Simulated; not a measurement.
# Sc2InNi2: a trial structure relaxed, part 2 of 2

Aim: relax a trial structure of Sc2InNi2 and see where it ends.

DFT PBE, scalar-relativistic, plane waves, PAW. The steps go on from the part before.

### 4 Relaxation on the finer mesh

The end of the coarse run is made exact in the group found at a tolerance of 0.06 Å and reduced to its primitive cell. The moments had died out, so spin is switched off.

input.yaml reads:

```yaml
crystal:
  lattice:
    - [4.731672655, 0.0, 0.0]
    - [-2.3658363275, 4.0977487217, 0.0]
    - [0.0, 0.0, 4.788257418]
  atoms:
    - { symbol: Sc, position: [0.3333333333, 0.6666666667, 0.5] }
    - { symbol: Sc, position: [0.6666666667, 0.3333333333, 0.5] }
    - { symbol: In, position: [0.0, 0.0, 0.0] }
    - { symbol: Ni, position: [0.3333333333, 0.6666666667, 0.0] }
    - { symbol: Ni, position: [0.6666666667, 0.3333333333, 0.0] }
basis:
  ecutwfc: 420
kpoints:
  mp_grid: { grid: [12, 12, 8] }
hamiltonian:
  xc: pbe
scf:
  occupations: { method: gaussian, width: 0.1 }
output:
  forces: true
  stress: true
  eigenvalues: true
relax:
  adjacent_minimum: "off"
  f_tol: 0.01
  max_steps: 80
  cell: { stress_tol: 0.05 }
```

Command:

```console
> dft run input.yaml --threads 1 --pin off --max-ram 2560MiB --backend cpu --events-out ev --progress --plain --runs-dir out
```

Standard output, shortened:

```text
Warning: RAYON_NUM_THREADS=1 ignored (pool sized by the plan → 1); use --threads N
[...]
Pseudopotentials: kind: paw
Pseudopotential: Sc, paw, valence charge 11, recommended cutoff 420 eV (normal), Sc.paw
Pseudopotential: In, paw, valence charge 13, recommended cutoff 420 eV (normal), In.paw
Pseudopotential: Ni, paw, valence charge 18, recommended cutoff 420 eV (normal), Ni.paw
Functional definition: PBE
[...]
Crystal: 5 atoms, lattice volume = 92.841 Å³
Basis set: ecut = 420 eV, 1799 PW (Γ), exchange–correlation on 64×64×72 points (8 copies of the dense FFT grid, shifted against one another)
Bands: 43, of which v1, the nominal top of the filled ones, is band 36 counted from 1 (35 counted from 0)
Symmetry: 24 space group operations
Space group: P6/mmm (ITA 191), of the structure as read, at distance tolerance 4.5e-5 Å
k-points: 95 of 1152
[...]
       -0.000000       0.017461       0.000000
        0.000000       0.000000      -0.010868
  P = ⅓ Tr σ = 0.0080 GPa (0.080 kbar)
--- Band table (eV; the first three rows and the last of 95) ---
[...]
--- Relaxed structure (3 steps of the walk, 3 accepted, 1 SCFs on fresh bases) ---
  F+E_penalty+E_count = -21547.90157109 eV   max|allowed force component| = 2.220e-16 eV/Å   (the final SCF, on the basis selected at the relaxed cell)
  cell:  # Å, volume = 92.7025 Å³
    - [4.7311433457882135, -1.6100251591238683e-33, -1.3416876326032233e-34]
    - [-2.3655716728941067, 4.097290326398298, -1.042569508995393e-19]
    - [-1.3577325034523603e-34, -1.2182521487565025e-19, 4.782209233211728]
  atoms:
    - { symbol: Sc, position: [0.33333333333333337, 0.6666666666666667, 0.5] }
    - { symbol: Sc, position: [0.6666666666666667, 0.33333333333333337, 0.5] }
    - { symbol: In, position: [8.385015196556544e-35, 6.560375944552269e-35, 0.0] }
    - { symbol: Ni, position: [0.33333333333333337, 0.6666666666666667, 2.7083389842945504e-35] }
    - { symbol: Ni, position: [0.6666666666666667, 0.33333333333333337, -2.7083389842945504e-35] }
```

Run time: 95 s. Hardware: 1 thread of Arm Neoverse V1, shared host; peak memory 0.58 GiB.

The steps of the relaxation:

| step | energy from step 1 (eV/cell) | largest force component (eV/Å) | pressure (GPa) | volume (Å³) |
| --- | --- | --- | --- | --- |
| 1 | 0.0000 | 0.0000 | -0.11 | 92.84 |
| 2 | -0.0001 | 0.0000 | -0.03 | 92.74 |
| 3 | -0.0001 | 0.0000 | 0.01 | 92.70 |
| 4 | -0.0001 | 0.0000 | 0.01 | 92.70 |

Step 1 is the start. Step 4 repeats the geometry before it on a plane-wave basis chosen anew for that cell, so its energy need not be comparable with the rows above.

|  | before | after | change |
| --- | --- | --- | --- |
| a (Å) | 4.732 | 4.731 | 0.0 % |
| b (Å) | 4.732 | 4.731 | 0.0 % |
| c (Å) | 4.788 | 4.782 | -0.1 % |
| volume (Å³/atom) | 18.57 | 18.54 | -0.1 % |
| shortest distance (Å) | 2.394 | 2.391 | -0.1 % |
| space group (0.01 Å) | P6/mmm | P6/mmm | same |

The run keeps the 24 symmetry operations of the start, so it could not have lowered the symmetry.

### 5 Outcome

The summary covers parts 1 to 2. Changes of volume or cell count from the first structure of part 1.

| quantity | value |
| --- | --- |
| symmetry at the end (tolerance 0.05 Å) | space group P6/mmm (No. 191) |
| conventional cell | a = 4.731 Å, b = 4.731 Å, c = 4.782 Å, α = 90.00°, β = 90.00°, γ = 120.00° |
| volume | 18.54 Å³/atom |
| energy over the elements | +0.20 eV/atom |
| gap on the mesh | none (metal) |

The space group P6/mmm (No. 191) is kept, and the volume per atom grows by 5.3 % from the first guess. The formation energy is positive, so the separate elements lie lower. No finished test with a distortion of lower symmetry is shown, so the end may be a saddle point. A spin-polarised run here lost its starting moments, which speaks against magnetism, though one start doesn't rule it out. Other magnetic orders were not searched.
